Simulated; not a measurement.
The system is MoI.

```
Mo I
1.0
     0.00000    3.17885    3.17885
     3.17885    0.00000    3.17885
     3.17885    3.17885    0.00000
Mo I
1 1
Direct
  0.00000 0.00000 0.00000
  0.75000 0.75000 0.75000
```

The cell was built by a generator and needn't be a form met in nature.

* Program: an electronic-structure code
* Task: relaxation of cell and atoms
* Functional: LDA
* Potentials or basis: built-in PAW
* Cutoff: 420 eV (not typed: the program's choice for these potentials)
* k mesh: 5 × 5 × 5
* Occupations: fermi-dirac, width 0.05 eV
* Spin: spin-orbit coupling, no magnetisation

At the start: volume 32.12 Å³/atom.

Task: Where does the relaxation end?

Result: It ends after 6 steps and the volume is 26.51 Å³/atom (-17.5 %); space group F-43m (No. 216, to 0.05 Å).

Step by step:
| step | energy change (eV) | largest force (eV/Å) | volume (Å³) |
| --- | --- | --- | --- |
| 1 | 0.0000 | 0.0000 | 64.25 |
| 2 | -0.4574 | 0.0000 | 55.30 |
| 3 | -0.4775 | 0.0000 | 51.90 |
| 4 | -0.4846 | 0.0000 | 53.11 |
| 5 | -0.4847 | 0.0000 | 53.02 |
| 6 | -0.4830 | 0.0000 | 53.02 |

Final structure:
```yaml
crystal:
  lattice:
    - [0.00000, 2.98177, 2.98177]
    - [2.98177, 0.00000, 2.98177]
    - [2.98177, 2.98177, 0.00000]
  atoms:
    - { symbol: Mo, position: [0.00000, 0.00000, 0.00000] }
    - { symbol: I, position: [0.75000, 0.75000, 0.75000] }
```

Caveat: the volume moved by over 15 %; the plane-wave basis is chosen anew once the cell has moved, so the energies of steps on either side of that aren't comparable; the PAW data sets come from PBE, with cores solved anew for the run's functional, which leaves a small shift of forces and pressure.

Run time: the LDA cell relaxation with spin-orbit coupling behind this (2 atoms in its input) took 23 s on 2 threads of Arm Neoverse V2, with a peak memory of 0.49 GiB. Launch command: `dft run input.yaml --threads 2 --pin off --max-ram 5632MiB --backend cpu --events-out ev --progress --plain --runs-dir out`. The host was shared with other jobs. The program was a development build.
